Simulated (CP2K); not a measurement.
# GFN2-xTB run of C2H5NOSn (SMILES C1=C[O][SnH2][NH]1)

Aim: the vertical ionisation energy of C2H5NOSn at GFN2-xTB, from 2 runs. 

The results are computed with CP2K 2026.2.

1 further run of the same task is left out (set aside as unsound or not needed).

**1. The system as given**

C2H5NOSn has 10 atoms, charge 0, and is taken as a singlet. SMILES: `C1=C[O][SnH2][NH]1`. The shape comes from GFN2-xTB, which is rough for such elements, and wasn't checked as a minimum.

Bond lengths: C1–C2 1.425 Å, C2–O3 1.239 Å, O3–Sn4 2.316 Å, C1–N5 1.292 Å, Sn4–N5 2.473 Å, C1–H6 1.087 Å, C2–H7 1.095 Å, Sn4–H8 1.825 Å, Sn4–H9 1.956 Å, N5–H10 1.015 Å. Some angles: C1–C2–O3 122.3°, C2–C1–N5 117.4°, C2–O3–Sn4 117.6°, O3–Sn4–N5 68.4°, C1–N5–Sn4 111.9°, C1–C2–H7 118.4°, O3–C2–H7 119.0°, C2–C1–H6 118.5°, N5–C1–H6 124.0°, O3–Sn4–H8 88.4°.

**2. Energy and forces at GFN2-xTB**

molecule.pdb

```
HETATM    1 C    MOL A   1       1.005   0.862  -0.310  1.00  0.00           C
HETATM    2 C    MOL A   1       1.001   0.123   0.908  1.00  0.00           C
HETATM    3 O    MOL A   1       0.028  -0.553   1.270  1.00  0.00           O
HETATM    4 Sn   MOL A   1      -1.831  -0.582  -0.111  1.00  0.00          SN
HETATM    5 N    MOL A   1       0.063   0.613  -1.159  1.00  0.00           N
HETATM    6 H    MOL A   1       1.753   1.640  -0.442  1.00  0.00           H
HETATM    7 H    MOL A   1       1.846   0.245   1.593  1.00  0.00           H
HETATM    8 H    MOL A   1      -1.073  -1.972  -1.018  1.00  0.00           H
HETATM    9 H    MOL A   1      -2.816  -1.627   1.217  1.00  0.00           H
HETATM   10 H    MOL A   1       0.024   1.251  -1.947  1.00  0.00           H
END
```

calc.inp

```
&FORCE_EVAL
  METHOD QUICKSTEP
  &DFT
    ! Quickstep
    &QS
      METHOD XTB
      EPS_DEFAULT 1.0E-10
      &XTB
        GFN_TYPE TBLITE
        &TBLITE
          METHOD GFN2
        &END TBLITE
        CHECK_ATOMIC_CHARGES F
      &END XTB
    &END QS
    ! cluster boundary conditions
    &POISSON
      PERIODIC NONE
      POISSON_SOLVER ANALYTIC
    &END POISSON
    ! self-consistent field
    &SCF
      SCF_GUESS ATOMIC
      EPS_SCF 1.0E-07
      MAX_SCF 150
      ADDED_MOS 8
      &DIAGONALIZATION
        ALGORITHM STANDARD
      &END DIAGONALIZATION
      &MIXING
        METHOD DIRECT_P_MIXING
        ALPHA 0.4
      &END MIXING
      &SMEAR ON
        METHOD FERMI_DIRAC
        ELECTRONIC_TEMPERATURE [K] 300
      &END SMEAR
    &END SCF
    &PRINT
      &MOMENTS
        PERIODIC F
        REFERENCE COM
        MAX_MOMENT 1
      &END MOMENTS
      &MO ON
        ENERGIES T
        OCCUPATION_NUMBERS T
        NDIGITS 6
        &EACH
          QS_SCF 0
        &END EACH
        ADD_LAST NUMERIC
      &END MO
      &HIRSHFELD OFF
      &END HIRSHFELD
    &END PRINT
  &END DFT
  ! atoms, cell and kinds
  &SUBSYS
    ! vacuum box
    &CELL
      ABC 14.7 13.6 13.5
      PERIODIC NONE
    &END CELL
    &TOPOLOGY
      COORD_FILE_NAME molecule.pdb
      COORD_FILE_FORMAT PDB
      CONN_FILE_FORMAT OFF
      &CENTER_COORDINATES
      &END CENTER_COORDINATES
    &END TOPOLOGY
  &END SUBSYS
  ! extra output
  &PRINT
    &FORCES ON
    &END FORCES
  &END PRINT
&END FORCE_EVAL

&GLOBAL
  PROJECT_NAME calc
  RUN_TYPE ENERGY_FORCE
  PRINT_LEVEL MEDIUM
&END GLOBAL
```

Started as:

```console
$ OMP_NUM_THREADS=1 cp2k.psmp -i calc.inp > calc.out 2>&1
```

Output, cut to the lines that bear on the results:

```text
CP2K| version string:                                       CP2K version 2026.2
[...]
 GLOBAL| Method name                                                        CP2K
[...]
 GLOBAL| Run type                                                   ENERGY_FORCE
[...]
                             - Atoms:                                         10
[...]
                             - Spherical basis functions:                     30
[...]
 Number of electrons:                                                         28
[...]
  *** SCF run converged in    21 steps ***
[...]
  Fermi energy:                                                -0.34764638451583
[...]
 TB_DIPOLE| Moment [Debye]          0.94213218       2.42106813      -1.69619218
 TB_DIPOLE| Derivative [a.u.]       0.00000000       0.00000000       0.00000000
[...]
 ENERGY| Total FORCE_EVAL ( QS ) energy [hartree]            -15.876895988143866
 FORCES| Atomic forces [hartree/bohr]
 FORCES|   Atom     x               y               z               |f|
 FORCES|      1 -5.75740792E-04 -1.76736733E-04  6.15778965E-05   6.05396704E-04
 FORCES|      2  9.55091194E-04  3.71642307E-04 -8.43887754E-05   1.02831836E-03
 FORCES|      3 -5.22140370E-04 -3.36753539E-04 -3.07169069E-05   6.22074786E-04
 FORCES|      4 -1.17242943E-04  2.56111874E-04  2.56817782E-05   2.82840509E-04
 FORCES|      5  3.77311428E-04 -3.49720502E-05  3.98829945E-04   5.50138422E-04
 FORCES|      6  1.08127216E-04 -3.14865951E-05 -1.23367227E-05   1.13292080E-04
 FORCES|      7 -2.71765319E-04  1.07895732E-04 -2.48846691E-04   3.83956447E-04
 FORCES|      8  7.02368250E-05 -9.74080360E-05 -5.23235532E-05   1.30993478E-04
 FORCES|      9  2.62545854E-05 -4.06149611E-05 -2.54087327E-06   4.84286523E-05
 FORCES|     10 -5.01318252E-05 -1.76779990E-05 -5.49360969E-05   7.64440075E-05
 FORCES| Sum     1.80899132E-16  5.60532523E-17  9.05783152E-17
 FORCES| Total atomic force                                       2.09930690E-16
[...]
```

Run time: 0.48 s. Hardware: 1 thread of Arm Neoverse N1, shared host; peak memory 0.14 GiB.

**3. The doublet cation**

molecule.pdb is that of step 2.

calc.inp

```
&GLOBAL
    PROJECT calc
    RUN_TYPE ENERGY_FORCE
    PRINT_LEVEL MEDIUM
&END GLOBAL
&FORCE_EVAL
    METHOD QUICKSTEP
    &DFT
        CHARGE 1
        MULTIPLICITY 2
        SPIN_POLARIZED T
        ! Quickstep
        &QS
            METHOD XTB
            EPS_DEFAULT 1.0E-10
            &XTB
                GFN_TYPE TBLITE
                &TBLITE
                    METHOD GFN2
                &END TBLITE
                CHECK_ATOMIC_CHARGES F
            &END XTB
        &END QS
        ! no periodic images
        &POISSON
            PERIODIC NONE
            POISSON_SOLVER ANALYTIC
        &END POISSON
        ! SCF settings
        &SCF
            SCF_GUESS ATOMIC
            EPS_SCF 1.0E-07
            MAX_SCF 150
            ADDED_MOS 8
            &DIAGONALIZATION
                ALGORITHM STANDARD
            &END DIAGONALIZATION
            &MIXING
                METHOD DIRECT_P_MIXING
                ALPHA 0.4
            &END MIXING
            &SMEAR ON
                METHOD FERMI_DIRAC
                ELECTRONIC_TEMPERATURE [K] 300
            &END SMEAR
        &END SCF
        ! extra output
        &PRINT
            &MOMENTS
                PERIODIC F
                REFERENCE COM
                MAX_MOMENT 1
            &END MOMENTS
            &MO ON
                ENERGIES T
                OCCUPATION_NUMBERS T
                NDIGITS 6
                &EACH
                    QS_SCF 0
                &END EACH
                ADD_LAST NUMERIC
            &END MO
            &HIRSHFELD OFF
            &END HIRSHFELD
        &END PRINT
    &END DFT
    ! atoms, cell and kinds
    &SUBSYS
        &CELL
            ABC 14.7 13.6 13.5
            PERIODIC NONE
        &END CELL
        &TOPOLOGY
            COORD_FILE_NAME molecule.pdb
            COORD_FILE_FORMAT PDB
            CONN_FILE_FORMAT OFF
            &CENTER_COORDINATES
            &END CENTER_COORDINATES
        &END TOPOLOGY
    &END SUBSYS
    &PRINT
        &FORCES ON
        &END FORCES
    &END PRINT
&END FORCE_EVAL
```

Started as:

```console
$ OMP_NUM_THREADS=1 cp2k.psmp -i calc.inp > calc.out 2>&1
```

Output, cut to the lines that bear on the results:

```text
CP2K| version string:                                       CP2K version 2026.2
[...]
 GLOBAL| Method name                                                        CP2K
[...]
 GLOBAL| Run type                                                   ENERGY_FORCE
[...]
                             - Atoms:                                         10
[...]
                             - Spherical basis functions:                     30
[...]
 Number of electrons:                                                         14
[...]
  *** SCF run converged in    25 steps ***
[...]
  Fermi energy:                                                -0.56800511901715
[...]
 TB_DIPOLE| Moment [Debye]          2.78957783       1.99691307      -0.80752183
 TB_DIPOLE| Derivative [a.u.]       0.00000000       0.00000000       0.00000000
[...]
 ENERGY| Total FORCE_EVAL ( QS ) energy [hartree]            -15.417953933716811
 FORCES| Atomic forces [hartree/bohr]
 FORCES|   Atom     x               y               z               |f|
 FORCES|      1 -1.36977472E-02  6.73269584E-03 -3.01582428E-02   3.38005485E-02
 FORCES|      2 -1.32913245E-02 -1.76758888E-02  3.07265704E-02   3.78578721E-02
 FORCES|      3  1.58643025E-02  8.35858852E-03 -8.35640747E-03   1.97831150E-02
 FORCES|      4  3.72591619E-03 -1.59936311E-03 -9.59502064E-03   1.04165654E-02
 FORCES|      5  6.79332262E-03  1.20192037E-02  2.05928578E-02   2.47926659E-02
 FORCES|      6  2.40502602E-03 -1.37294633E-03 -2.37668317E-03   3.64934990E-03
 FORCES|      7  1.44856313E-03 -1.96910869E-03 -1.71644923E-04   2.45054813E-03
 FORCES|      8  1.98750038E-03 -8.91933744E-04 -2.48456466E-03   3.30435548E-03
 FORCES|      9 -6.41192054E-03 -1.49395838E-03  8.50022555E-03   1.07516729E-02
 FORCES|     10  1.17636138E-03 -2.10728901E-03 -6.67709010E-03   7.09986093E-03
 FORCES| Sum     1.97324795E-16 -5.59448321E-17 -1.73472348E-17
 FORCES| Total atomic force                                       2.05834462E-16
[...]
```

It took 0.54 s on 1 thread of Arm Neoverse N1, shared host; peak memory 0.14 GiB.

**4. Outcome**

Level: GFN2-xTB.

| quantity | value |
| --- | --- |
| singlet C2H5NOSn: total energy | -15.87690 Eh |
| singlet C2H5NOSn: dipole moment (from atomic charges alone) | 3.10 D |
| singlet C2H5NOSn: HOMO energy | -9.85 eV |
| singlet C2H5NOSn: LUMO energy | -9.07 eV |
| singlet C2H5NOSn: HOMO–LUMO gap | 0.78 eV |
| singlet C2H5NOSn: largest force on an atom | 0.053 eV/Å |
| doublet cation: total energy | -15.41795 Eh |
| doublet cation: HOMO energy (highest over α and β) | -15.71 eV |
| doublet cation: LUMO energy (lowest over α and β) | -15.20 eV |
| doublet cation: largest force on an atom | 1.947 eV/Å |
| vertical ionisation energy (to the doublet cation) | 12.488 eV |

The vertical ionisation energy comes to 12.49 eV (1205 kJ/mol). No empirical shift is applied, and without it xTB methods put this difference several eV too high. The dipole (singlet C2H5NOSn) comes from point charges on the atoms alone, without atomic dipoles, so it is partial.
